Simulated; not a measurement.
**Cs2Sb: from a guess to a relaxed structure**

The task: take a trial cell of Cs2Sb to zero force and stress.

Computed with an electronic-structure code (DFT PBE, scalar-relativistic, plane waves, PAW, unless a step's input says otherwise).

## 1. Starting point

The structure is hexagonal, space group P6/mmm (No. 191). The conventional cell has a = 4.005 Å, b = 4.005 Å, c = 9.950 Å, α = 90.00°, β = 90.00°, γ = 120.00°. Cs (site symmetry 6mm) is surrounded by 1 Cs at 3.23 Å and 1 Sb at 3.36 Å. Sb (site symmetry 6/mmm) is surrounded by 2 Cs at 3.36 Å.

Structure file:

```xyz
3
Lattice="4.0054 0.0000 0.0000 -2.0027 3.4688 0.0000 0.0000 0.0000 9.9499" Properties=species:S:1:pos:R:3 pbc="T T T"
Cs    0.0000    0.0000    6.5888
Cs    0.0000    0.0000    3.3611
Sb    0.0000    0.0000    0.0000
```

A structure generator made this guess: random cell by space group and Wyckoff sites (P6/mmm, No. 191). Lengths come from tabulated atomic sizes and are only a guess.

## 2. Probe: one point on a coarse mesh

File input.yaml:

```yaml
crystal:
  lattice:
    - [4.00544859, 0.0, 0.0]
    - [-2.00272429, 3.46882023, 0.0]
    - [0.0, 0.0, 9.94987762]
  atoms:
    - { symbol: Cs, position: [0.0, 0.0, 0.66220057] }
    - { symbol: Cs, position: [0.0, 0.0, 0.33779943] }
    - { symbol: Sb, position: [0.0, 0.0, 0.0] }
basis:
  ecutwfc: 420
kpoints:
  mp_grid: { grid: [6, 6, 2] }
hamiltonian:
  xc: pbe
scf:
  occupations: { method: gaussian, width: 0.1 }
  lower_state_search: "off"
output:
  forces: true
  stress: true
  eigenvalues: true
```

Command:

```sh
dft run input.yaml --threads 1 --pin off --max-ram 2560MiB --backend cpu --events-out ev --progress --plain --runs-dir out
```

What it wrote (excerpt; [...] marks lines left out):

```text
Warning: RAYON_NUM_THREADS=1 ignored (pool sized by the plan → 1); use --threads N
[...]
Pseudopotentials: kind: paw
Pseudopotential: Cs, paw, valence charge 9, recommended cutoff 420 eV (normal), Cs.paw
Pseudopotential: Sb, paw, valence charge 15, recommended cutoff 420 eV (normal), Sb.paw
Functional definition: PBE
[...]
Crystal: 3 atoms, lattice volume = 138.245 Å³
Basis set: ecut = 420 eV, 2721 PW (Γ), exchange–correlation on 54×54×144 points (8 copies of the dense FFT grid, shifted against one another)
Bands: 21, of which v1, the nominal top of the filled ones, is band 17 counted from 1 (16 counted from 0)
Symmetry: 24 space group operations
Space group: P6/mmm (ITA 191), of the structure as read, at distance tolerance 5.2e-5 Å
k-points: 14 of 72
[...]
SCF iter   1: F=—  HF=-17824.316928 eV  |F-HF|=—  |Δ(HF+E_count)|=         —  Δρ=1.63e-2  dr2=6.21e0  ethr=1.77e-3  ⟨swp⟩=9.6  Hψ=1655  notcnv=0
[...]
SCF iter  10: F=-17823.971112 eV  HF=-17823.971112 eV  |F-HF|=1.45e-8  |Δ(HF+E_count)|=   5.58e-8  Δρ=2.73e-6  dr2=2.92e-8  ethr=3.03e-10  ⟨swp⟩=5.6  Hψ=1283  notcnv=0
[...]
SCF converged after 10 iterations
Free energy (F): -17823.971112 eV
[...]
E sigma→0 (E₀):  -17823.951878 eV
Entropy (-TS):   -0.038468 eV (-12.823 meV/atom)
Fermi energy:    6.971145 eV
[...]
--- Forces (eV/Å), atoms counted from 1 ---
  atom   1  Cs     0.00000000    -0.00000000     0.79925750
  atom   2  Cs     0.00000000    -0.00000000    -0.79925750
  atom   3  Sb    -0.00000000    -0.00000000     0.00000000
[...]
--- Stress (GPa, compression-positive) ---
        0.826282       0.000000       0.000000
        0.000000       0.826282       0.000000
        0.000000       0.000000       8.862391
  P = ⅓ Tr σ = 3.5050 GPa (35.050 kbar)
--- Band table (eV; the first three rows and the last of 14) ---
  k-point 0: bands = ["-21.5294", "-21.5294", "-21.3647", "-21.3647", "-21.3268", "-16.8619", "-16.4888", "-4.7059", "-2.9559", "-2.9559", "-2.6517", "-2.6517", "-2.6299", "-1.7559", "5.6532", "5.7515", "7.6430", "9.1577", "9.1577", "9.8153", "9.9052"]
[...]
```

It took 3 s on 1 thread of Intel Xeon Platinum 8488C (Sapphire Rapids), shared host; peak memory 0.44 GiB.

From the probe: pressure 3.5 GPa, largest force 0.80 eV/Å, gap on this mesh none (metal). A cheap, loose relaxation comes first.

## 3. Rough relaxation on the coarse mesh

input.yaml: that of step 2 with these lines changed.

```diff
@@ -22 +22,6 @@
   eigenvalues: true
+relax:
+  adjacent_minimum: "off"
+  f_tol: 0.04
+  max_steps: 70
+  cell: { stress_tol: 0.4 }
```

Command:

```sh
dft run input.yaml --threads 1 --pin off --max-ram 2560MiB --backend cpu --events-out ev --progress --plain --runs-dir out
```

What it wrote:

```text
Warning: RAYON_NUM_THREADS=1 ignored (pool sized by the plan → 1); use --threads N
Engine: dft, x86_64-unknown-linux-gnu
[... 4 set-up lines as earlier in the session ...]
  parameter kappa = 0.804
  parameter beta = 0.06672455060314922
  exchange = pbe_x(kappa = kappa, mu = beta*pi^2/3)
  correlation = pbe_c(beta = beta)
Crystal: 3 atoms, lattice volume = 138.245 Å³
Basis set: ecut = 420 eV, 2721 PW (Γ), exchange–correlation on 54×54×144 points (8 copies of the dense FFT grid, shifted against one another)
Bands: 21, of which v1, the nominal top of the filled ones, is band 17 counted from 1 (16 counted from 0)
[... 2 set-up lines as earlier in the session ...]
k-points: 14 of 72
Non-local potential: Cs, projectors of the file, l = 0: 3, l = 1: 2, l = 2: 2, l = 3: 2
Non-local potential: Sb, projectors of the file, l = 0: 2, l = 1: 2, l = 2: 2, l = 3: 2
PAW form: soft (Blöchl's): semilocal exchange-correlation on the pseudo side does not see the compensation charge
PAW one-centre angular grid: Cs, 194 points (default); XC on 64 Gauss nodes
PAW one-centre angular grid: Sb, 590 points (default); XC on 64 Gauss nodes
Initial density: superposition of atomic densities (neutral atoms: chi_scale 0, normalization atom), corrected by the library's trained network
Initial wavefunctions: pseudopotential atomic-orbital guess
Functional: x = pbe(κ = 0.804, μ = 0.2195149727645171), c = pbe(β = 0.06672455060314922)
SCF iter   1: F=—  HF=-17824.316928 eV  |F-HF|=—  |Δ(HF+E_count)|=         —  Δρ=1.63e-2  dr2=6.21e0  ethr=1.77e-3  ⟨swp⟩=9.6  Hψ=1655  notcnv=0
preconditioner: auto → Kerker (q_TF=auto, 2.149 Å⁻¹)  [metal: Δε(μ)=0.068 eV  Ē_g=9.133 eV  σ=0.100 eV  W_gap=0.35  n_scr=24 (ndim 8)  ℏωp=13.8 eV  f_vac=0.000  D(μ)=2.74/eV (n_scr^D=10)]
SCF iter   2: F=—  HF=-17823.991717 eV  |F-HF|=—  |Δ(HF+E_count)|=   3.25e-1  Δρ=4.71e-3  dr2=4.90e-1  ethr=1.77e-3  ⟨swp⟩=2.6  Hψ=444  notcnv=0  defer=2
SCF iter   3: F=—  HF=-17823.973178 eV  |F-HF|=—  |Δ(HF+E_count)|=   1.85e-2  Δρ=2.59e-3  dr2=3.97e-2  ethr=1.48e-3  ⟨swp⟩=1.1  Hψ=293  notcnv=0  defer=2
SCF iter   4: F=—  HF=-17823.972273 eV  |F-HF|=—  |Δ(HF+E_count)|=   9.04e-4  Δρ=1.19e-3  dr2=2.98e-2  ethr=1.20e-4  ⟨swp⟩=1.2  Hψ=303  notcnv=0  defer=2
SCF iter   5: F=—  HF=-17823.971268 eV  |F-HF|=—  |Δ(HF+E_count)|=   1.01e-3  Δρ=5.52e-4  dr2=4.08e-3  ethr=9.02e-5  ⟨swp⟩=1.0  Hψ=324  notcnv=0  defer=2
SCF iter   6: F=—  HF=-17823.971087 eV  |F-HF|=—  |Δ(HF+E_count)|=   1.80e-4  Δρ=1.78e-4  dr2=1.37e-4  ethr=1.24e-5  ⟨swp⟩=1.0  Hψ=300  notcnv=0  defer=2
SCF iter   7: F=—  HF=-17823.971115 eV  |F-HF|=—  |Δ(HF+E_count)|=   2.78e-5  Δρ=8.52e-5  dr2=4.37e-5  ethr=4.15e-7  ⟨swp⟩=2.2  Hψ=418  notcnv=0  defer=2
SCF iter   8: F=—  HF=-17823.971113 eV  |F-HF|=—  |Δ(HF+E_count)|=   2.21e-6  Δρ=2.78e-5  dr2=3.46e-6  ethr=1.32e-7  ⟨swp⟩=1.6  Hψ=335  notcnv=0  defer=2
SCF iter   9: F=—  HF=-17823.971112 eV  |F-HF|=—  |Δ(HF+E_count)|=   5.49e-7  Δρ=1.04e-5  dr2=1.53e-6  ethr=1.05e-8  ⟨swp⟩=2.7  Hψ=511  notcnv=0  defer=2
SCF iter  10: F=-17823.971112 eV  HF=-17823.971112 eV  |F-HF|=1.45e-8  |Δ(HF+E_count)|=   5.58e-8  Δρ=2.73e-6  dr2=2.92e-8  ethr=3.03e-10  ⟨swp⟩=5.6  Hψ=1283  notcnv=0
SCF 1 converged in 10 iterations: F = -17823.971112 eV  dr2 = 2.92e-8
relax step   1: F+E_penalty+E_count = -17823.97111236 eV  Δ(F+E_penalty+E_count) = +0.000e0 eV  max|allowed force component| = 7.993e-1 eV/Å  Δτ_max = 0.0000 Å  P = +3.505 GPa  Ω = 138.245 Å³  (10 SCF iters, dr2 threshold 1.00e-7 eV, accepted)
Crystal: 3 atoms, lattice volume = 146.715 Å³
Basis set: ecut = 420 eV, 2867 PW (Γ), exchange–correlation on 54×54×144 points (8 copies of the dense FFT grid, shifted against one another)
Initial density: handed on by an earlier stage of this run
Initial wavefunctions: those handed on with the density
SCF iter   1: F=—  HF=-17824.538505 eV  |F-HF|=—  |Δ(HF+E_count)|=         —  Δρ=8.91e-3  dr2=2.06e0  ethr=3.10e-3  ⟨swp⟩=7.4  Hψ=1491  notcnv=0
preconditioner: auto → Kerker (q_TF=auto, 2.128 Å⁻¹)  [metal: Δε(μ)=0.079 eV  Ē_g=9.151 eV  σ=0.100 eV  W_gap=0.41  n_scr=24 (ndim 8)  ℏωp=13.4 eV  f_vac=0.000  D(μ)=3.51/eV (n_scr^D=24)]
SCF iter   2: F=—  HF=-17824.403722 eV  |F-HF|=—  |Δ(HF+E_count)|=   1.35e-1  Δρ=5.74e-3  dr2=1.01e0  ethr=3.10e-3  ⟨swp⟩=1.1  Hψ=407  notcnv=0
SCF iter   3: F=—  HF=-17824.468671 eV  |F-HF|=—  |Δ(HF+E_count)|=   6.49e-2  Δρ=1.13e-2  dr2=3.00e0  ethr=3.07e-3  ⟨swp⟩=2.2  Hψ=370  notcnv=0  recentre
SCF iter   4: F=—  HF=-17824.355219 eV  |F-HF|=—  |Δ(HF+E_count)|=   1.13e-1  Δρ=3.22e-3  dr2=3.29e-1  ethr=3.07e-3  ⟨swp⟩=1.4  Hψ=357  notcnv=0
SCF iter   5: F=—  HF=-17824.343791 eV  |F-HF|=—  |Δ(HF+E_count)|=   1.14e-2  Δρ=1.06e-3  dr2=2.93e-2  ethr=9.97e-4  ⟨swp⟩=1.4  Hψ=338  notcnv=0  defer=2
SCF iter   6: F=—  HF=-17824.342770 eV  |F-HF|=—  |Δ(HF+E_count)|=   1.02e-3  Δρ=2.21e-4  dr2=3.31e-4  ethr=8.88e-5  ⟨swp⟩=1.0  Hψ=292  notcnv=0  defer=2
SCF iter   7: F=—  HF=-17824.342773 eV  |F-HF|=—  |Δ(HF+E_count)|=   3.38e-6  Δρ=1.26e-4  dr2=1.80e-4  ethr=1.00e-6  ⟨swp⟩=2.1  Hψ=373  notcnv=0  defer=2
SCF iter   8: F=—  HF=-17824.342767 eV  |F-HF|=—  |Δ(HF+E_count)|=   5.93e-6  Δρ=5.95e-5  dr2=6.52e-5  ethr=5.45e-7  ⟨swp⟩=1.0  Hψ=294  notcnv=0
SCF iter   9: F=—  HF=-17824.342768 eV  |F-HF|=—  |Δ(HF+E_count)|=   6.68e-7  Δρ=3.90e-5  dr2=3.86e-5  ethr=1.98e-7  ⟨swp⟩=1.0  Hψ=292  notcnv=0
SCF iter  10: F=-17824.342766 eV  HF=-17824.342767 eV  |F-HF|=1.44e-7  |Δ(HF+E_count)|=   1.25e-6  Δρ=6.39e-6  dr2=2.36e-7  ethr=9.09e-10  ⟨swp⟩=5.0  Hψ=1192  notcnv=0
SCF 2 converged in 10 iterations: F = -17824.342766 eV  dr2 = 2.36e-7
relax step   2: F+E_penalty+E_count = -17824.34276649 eV  Δ(F+E_penalty+E_count) = -3.717e-1 eV  max|allowed force component| = 3.352e-1 eV/Å  Δτ_max = 0.0831 Å  P = +2.180 GPa  Ω = 146.715 Å³  energy of the carried Pulay correction = -3.523e-4 eV  (10 SCF iters, dr2 threshold 3.00e-7 eV, accepted)
Crystal: 3 atoms, lattice volume = 158.489 Å³
Basis set: ecut = 420 eV, 3085 PW (Γ), exchange–correlation on 54×54×144 points (8 copies of the dense FFT grid, shifted against one another)
SCF iter   1: F=—  HF=-17824.768684 eV  |F-HF|=—  |Δ(HF+E_count)|=         —  Δρ=9.62e-3  dr2=2.81e0  ethr=3.10e-3  ⟨swp⟩=7.3  Hψ=1445  notcnv=0
preconditioner: auto → Kerker (q_TF=auto, 2.100 Å⁻¹)  [metal: Δε(μ)=0.046 eV  Ē_g=9.082 eV  σ=0.100 eV  W_gap=0.25  n_scr=24 (ndim 8)  ℏωp=12.9 eV  f_vac=0.000  D(μ)=3.44/eV (n_scr^D=24)]
SCF iter   2: F=—  HF=-17824.606137 eV  |F-HF|=—  |Δ(HF+E_count)|=   1.63e-1  Δρ=5.29e-3  dr2=1.01e0  ethr=3.10e-3  ⟨swp⟩=1.0  Hψ=406  notcnv=0
SCF iter   3: F=—  HF=-17824.604174 eV  |F-HF|=—  |Δ(HF+E_count)|=   1.96e-3  Δρ=7.10e-3  dr2=1.21e0  ethr=3.05e-3  ⟨swp⟩=1.4  Hψ=314  notcnv=0
SCF iter   4: F=—  HF=-17824.557451 eV  |F-HF|=—  |Δ(HF+E_count)|=   4.67e-2  Δρ=1.31e-3  dr2=2.05e-2  ethr=3.05e-3  ⟨swp⟩=1.0  Hψ=318  notcnv=0
SCF iter   5: F=—  HF=-17824.558120 eV  |F-HF|=—  |Δ(HF+E_count)|=   6.69e-4  Δρ=1.06e-3  dr2=4.02e-2  ethr=6.23e-5  ⟨swp⟩=1.2  Hψ=344  notcnv=0
SCF iter   6: F=—  HF=-17824.557145 eV  |F-HF|=—  |Δ(HF+E_count)|=   9.75e-4  Δρ=5.69e-4  dr2=1.11e-2  ethr=6.23e-5  ⟨swp⟩=1.0  Hψ=293  notcnv=0
SCF iter   7: F=—  HF=-17824.556842 eV  |F-HF|=—  |Δ(HF+E_count)|=   3.03e-4  Δρ=2.85e-4  dr2=2.68e-3  ethr=3.37e-5  ⟨swp⟩=1.0  Hψ=293  notcnv=0
SCF iter   8: F=—  HF=-17824.556758 eV  |F-HF|=—  |Δ(HF+E_count)|=   8.45e-5  Δρ=6.74e-5  dr2=1.24e-4  ethr=8.13e-6  ⟨swp⟩=1.0  Hψ=301  notcnv=0
SCF iter   9: F=—  HF=-17824.556756 eV  |F-HF|=—  |Δ(HF+E_count)|=   1.86e-6  Δρ=2.02e-5  dr2=1.17e-5  ethr=3.75e-7  ⟨swp⟩=1.0  Hψ=301  notcnv=0
SCF iter  10: F=—  HF=-17824.556756 eV  |F-HF|=—  |Δ(HF+E_count)|=   2.67e-7  Δρ=7.65e-6  dr2=1.67e-6  ethr=3.56e-8  ⟨swp⟩=1.0  Hψ=293  notcnv=0
SCF iter  11: F=-17824.556756 eV  HF=-17824.556756 eV  |F-HF|=5.16e-8  |Δ(HF+E_count)|=   3.93e-8  Δρ=1.41e-6  dr2=5.70e-8  ethr=9.09e-10  ⟨swp⟩=3.7  Hψ=993  notcnv=0
SCF 3 converged in 11 iterations: F = -17824.556756 eV  dr2 = 5.70e-8
relax step   3: F+E_penalty+E_count = -17824.55675569 eV  Δ(F+E_penalty+E_count) = -2.140e-1 eV  max|allowed force component| = 3.016e-1 eV/Å  Δτ_max = 0.0629 Å  P = +1.415 GPa  Ω = 158.489 Å³  energy of the carried Pulay correction = -8.087e-4 eV  (11 SCF iters, dr2 threshold 3.00e-7 eV, accepted)
[... 16 lines left out ...]
relax step   4: F+E_penalty+E_count = -17824.73253779 eV  Δ(F+E_penalty+E_count) = -1.758e-1 eV  max|allowed force component| = 6.867e-2 eV/Å  Δτ_max = 0.1398 Å  P = +0.663 GPa  Ω = 175.563 Å³  energy of the carried Pulay correction = -1.410e-3 eV  (11 SCF iters, dr2 threshold 3.00e-7 eV, accepted)
[... 14 lines left out ...]
relax step   5: F+E_penalty+E_count = -17824.77136748 eV  Δ(F+E_penalty+E_count) = -3.883e-2 eV  max|allowed force component| = 2.915e-2 eV/Å  Δτ_max = 0.0730 Å  P = +0.022 GPa  Ω = 190.156 Å³  energy of the carried Pulay correction = -1.876e-3 eV  (9 SCF iters, dr2 threshold 3.00e-7 eV, accepted)
[... 16 lines left out ...]
relax step   6: F+E_penalty+E_count = -17824.76787082 eV  Δ(F+E_penalty+E_count) = +3.497e-3 eV  max|allowed force component| = 1.015e-1 eV/Å  Δτ_max = 0.0465 Å  P = +0.174 GPa  Ω = 191.294 Å³  energy of the carried Pulay correction = -1.910e-3 eV  (11 SCF iters, rejected (line search))
[... 14 lines left out ...]
relax step   7: F+E_penalty+E_count = -17824.77216711 eV  Δ(F+E_penalty+E_count) = -7.996e-4 eV  max|allowed force component| = 2.890e-3 eV/Å  Δτ_max = 0.0157 Å  P = +0.015 GPa  Ω = 191.625 Å³  energy of the carried Pulay correction = -1.920e-3 eV  (10 SCF iters, accepted)
[... 12 lines left out ...]
relax step   8: F+E_penalty+E_count = -17824.79614032 eV  Δ(F+E_penalty+E_count) = -2.397e-2 eV  max|allowed force component| = 3.449e-3 eV/Å  Δτ_max = 0.0000 Å  P = +0.248 GPa  Ω = 191.625 Å³  stress off target by 4.28e-1 GPa  SCF on the basis re-selected at this cell (its energy is not comparable with the rows above)  (7 SCF iters)
[... 15 lines left out ...]
relax step   9: F+E_penalty+E_count = -17824.80309917 eV  Δ(F+E_penalty+E_count) = -6.959e-3 eV  max|allowed force component| = 1.060e-3 eV/Å  Δτ_max = 0.0305 Å  P = +0.082 GPa  Ω = 198.123 Å³  energy of the carried Pulay correction = -2.134e-4 eV  (9 SCF iters, dr2 threshold 3.00e-7 eV, accepted)
Basis set: ecut = 420 eV, 3911 PW (Γ), exchange–correlation on 60×60×162 points (8 copies of the dense FFT grid, shifted against one another)
iter 1 solved again at ethr=2.68e-6 eV; its pass at ethr=3.10e-3 eV (dr2=8.84e-4 eV) is discarded
SCF iter   1: F=—  HF=-17824.803194 eV  |F-HF|=—  |Δ(HF+E_count)|=         —  Δρ=1.24e-5  dr2=2.93e-7  ethr=2.68e-6  ⟨swp⟩=3.0  Hψ=2258  notcnv=0
eigensolver tolerance schedule: the retry pair's looser diagonalisation over-reported the residual by 3010.87 of it (diagonalisation noise at an unbounded share of the residual, at the tolerance the schedule requests for it); recorded, not acted on — ethr = c·dr2/N_el stays at c = 1.0e-1
preconditioner: auto → Kerker (q_TF=auto, 2.024 Å⁻¹)  [metal: Δε(μ)=0.047 eV  Ē_g=8.841 eV  σ=0.100 eV  W_gap=0.26  n_scr=36 (ndim 8)  ℏωp=11.5 eV  f_vac=0.000  D(μ)=5.80/eV (n_scr^D=50)]
SCF iter   2: F=—  HF=-17824.803273 eV  |F-HF|=—  |Δ(HF+E_count)|=   7.96e-5  Δρ=6.05e-6  dr2=4.08e-8  ethr=8.89e-10  ⟨swp⟩=3.0  Hψ=651  notcnv=0
SCF iter   3: F=—  HF=-17824.803273 eV  |F-HF|=—  |Δ(HF+E_count)|=   8.97e-8  Δρ=2.33e-6  dr2=1.06e-8  ethr=1.24e-10  ⟨swp⟩=1.5  Hψ=363  notcnv=0
SCF iter   4: F=—  HF=-17824.803273 eV  |F-HF|=—  |Δ(HF+E_count)|=   1.36e-8  Δρ=4.63e-7  dr2=3.96e-9  ethr=3.22e-11  ⟨swp⟩=2.1  Hψ=392  notcnv=0
SCF iter   5: F=-17824.803273 eV  HF=-17824.803273 eV  |F-HF|=2.18e-10  |Δ(HF+E_count)|=  4.51e-10  Δρ=3.42e-7  dr2=6.30e-10  ethr=5.82e-12  ⟨swp⟩=5.6  Hψ=1217  notcnv=0
SCF 10 converged in 5 iterations: F = -17824.803273 eV  dr2 = 6.30e-10
relax step  10: F+E_penalty+E_count = -17824.80327329 eV  Δ(F+E_penalty+E_count) = -1.741e-4 eV  max|allowed force component| = 1.246e-3 eV/Å  Δτ_max = 0.0000 Å  P = +0.080 GPa  Ω = 198.123 Å³  stress off target by 9.88e-2 GPa  SCF on the basis re-selected at this cell (its energy is not comparable with the rows above)  (5 SCF iters)
basis re-selected at this cell: Δ(F+E_penalty+E_count) = -1.741e-4 eV, ΔP = -0.002 GPa vs the last step (what re-selecting the basis moved, of the pressure what is left beyond the Pulay correction that the steps carried, after the strain that the cell walked since its last selection, with what the two solves' SCF thresholds leave and, on support functions, any second-order correction that the steps lacked; it is no measure of the basis error at this ecutwfc). The dense FFT grid was sized anew with the basis: this SCF ran on 30×30×81 points, the steps before it on 30×30×80, so part of this shift can come from that change (see relax.cell in the input reference). This SCF's stress stands 9.88e-2 GPa from its target on what of the cell is left free (relax.cell.stress_tol is 4.00e-1 GPa) and its largest allowed force component is 1.25e-3 eV/Å (relax.f_tol is 4.00e-2 eV/Å): within both
SCF converged after 5 iterations
Free energy (F): -17824.803273 eV
Harris-Foulkes:  -17824.803273 eV  (|F-HF|=2.18e-10)
Internal energy: -17824.774262 eV  (E = F + TS)
E sigma→0 (E₀):  -17824.788768 eV
Entropy (-TS):   -0.029011 eV (-9.670 meV/atom)
Fermi energy:    4.209878 eV
--- Per-component energies (eV) ---
  E_band       = -385.036562
  E_kinetic    = 488.535433
  E_local      = -3272.837102  (includes V_loc(G=0)·N_el)
  E_nonlocal   = 422.016698
  E_hartree    = 1428.754955
  E_xc         = -484.253313
  E_vxc        = -345.339253  (∫ρ·V_xc dr)
  E_paw        = -14708.206914  (= ΣΔE_a)
  E_vpaw       = -534.921798  (= ΣTr[D̂ρ^β])
  E_aug_tail   = -0.000004  (compensation charges beyond the density's cutoff)
  E_ewald      = -1698.784014
  E_smearing   = -0.029011  (= −TS)
  E_closure    = 0.000000  (closes the sum)
  Σ components = -17824.803273   (vs F -17824.803273, Δ=0.00e0)
--- Forces (eV/Å), atoms counted from 1 ---
  atom   1  Cs     0.00000000    -0.00000000    -0.00124556
  atom   2  Cs    -0.00000000     0.00000000     0.00124556
  atom   3  Sb     0.00000000    -0.00000000     0.00000000
  max |Σ_I F_I| component: 8.62e-27 eV/Å
--- Stress (GPa, compression-positive) ---
        0.070907      -0.000000       0.000000
       -0.000000       0.070907       0.000000
        0.000000       0.000000       0.098825
  P = ⅓ Tr σ = 0.0802 GPa (0.802 kbar)
--- Band table (eV; the first three rows and the last of 14) ---
  k-point 0: bands = ["-24.2991", "-24.2991", "-24.1138", "-24.1138", "-24.0585", "-19.4624", "-19.4573", "-6.3570", "-6.1520", "-6.0065", "-6.0065", "-5.9984", "-5.9984", "-4.0726", "2.7973", "2.9074", "4.2351", "5.2840", "5.6631", "5.6631", "7.2607"]
  k-point 1: bands = ["-24.2991", "-24.2991", "-24.1138", "-24.1138", "-24.0585", "-19.4626", "-19.4571", "-6.2766", "-6.2431", "-6.0060", "-6.0060", "-5.9988", "-5.9988", "-4.0533", "2.3424", "3.7183", "3.8655", "5.3109", "5.6664", "5.6664", "7.2691"]
  k-point 2: bands = ["-24.2991", "-24.2983", "-24.1140", "-24.1139", "-24.0580", "-19.4440", "-19.4391", "-6.3152", "-6.2141", "-6.2023", "-6.1210", "-6.0513", "-6.0427", "-3.9461", "3.0438", "3.3190", "4.4454", "4.7036", "5.4321", "5.6904", "6.6109"]
  k-point 13: bands = ["-24.2973", "-24.2973", "-24.1145", "-24.1145", "-24.0566", "-19.3789", "-19.3739", "-6.5441", "-6.5441", "-6.5298", "-6.5298", "-6.1098", "-6.0691", "-3.3970", "3.1602", "3.1602", "3.8690", "5.3103", "5.3103", "6.4278", "6.4278"]
--- Relaxed structure (8 steps of the walk, 7 accepted, 2 SCFs on fresh bases) ---
  F+E_penalty+E_count = -17824.80327329 eV   max|allowed force component| = 1.246e-3 eV/Å   (the final SCF, on the basis selected at the relaxed cell)
  cell:  # Å, volume = 198.1225 Å³
    - [4.368315063382949, -3.148271285444348e-9, 0.0]
    - [-2.1841575289649913, 3.7830718181979988, 0.0]
    - [0.0, 0.0, 11.988788753868025]
  atoms:
    - { symbol: Cs, position: [-2.9342014057559013e-36, -1.3193509703729647e-35, 0.7029060242513039] }
    - { symbol: Cs, position: [-1.2187731489917252e-35, -3.17005698951547e-35, 0.29709397574869606] }
    - { symbol: Sb, position: [1.512193289567315e-35, 4.489407959888435e-35, 0.0] }
```

It took 27 s on 1 thread of Intel Xeon Platinum 8488C (Sapphire Rapids), shared host; peak memory 0.49 GiB.

The steps of the relaxation:

| step | energy from step 1 (eV/cell) | largest force component (eV/Å) | pressure (GPa) | volume (Å³) |
| --- | --- | --- | --- | --- |
| 1 | 0.0000 | 0.7993 | 3.50 | 138.25 |
| 2 | -0.3717 | 0.3352 | 2.18 | 146.72 |
| 3 | -0.5856 | 0.3016 | 1.42 | 158.49 |
| 4 | -0.7614 | 0.0687 | 0.66 | 175.56 |
| 5 | -0.8003 | 0.0291 | 0.02 | 190.16 |
| 6 | -0.7968 | 0.1015 | 0.17 | 191.29 |
| 7 | -0.8011 | 0.0029 | 0.01 | 191.63 |
| 8 | -0.8250 | 0.0034 | 0.25 | 191.63 |
| 9 | -0.8320 | 0.0011 | 0.08 | 198.12 |
| 10 | -0.8322 | 0.0012 | 0.08 | 198.12 |

Step 1 is the start. Steps 8, 10 each repeat the geometry before them on a plane-wave basis chosen anew, so the energy can jump there without any move. Step 6 was tried and not accepted.

|  | before | after | change |
| --- | --- | --- | --- |
| a (Å) | 4.005 | 4.368 | +9.1 % |
| b (Å) | 4.005 | 4.368 | +9.1 % |
| c (Å) | 9.950 | 11.989 | +20.5 % |
| volume (Å³/atom) | 46.08 | 66.04 | +43.3 % |
| shortest distance (Å) | 3.228 | 3.562 | +10.3 % |
| space group (0.01 Å) | P6/mmm | P6/mmm | same |

The run keeps the 24 symmetry operations of the start, so it could not have lowered the symmetry.

[end of part 1 of 2]
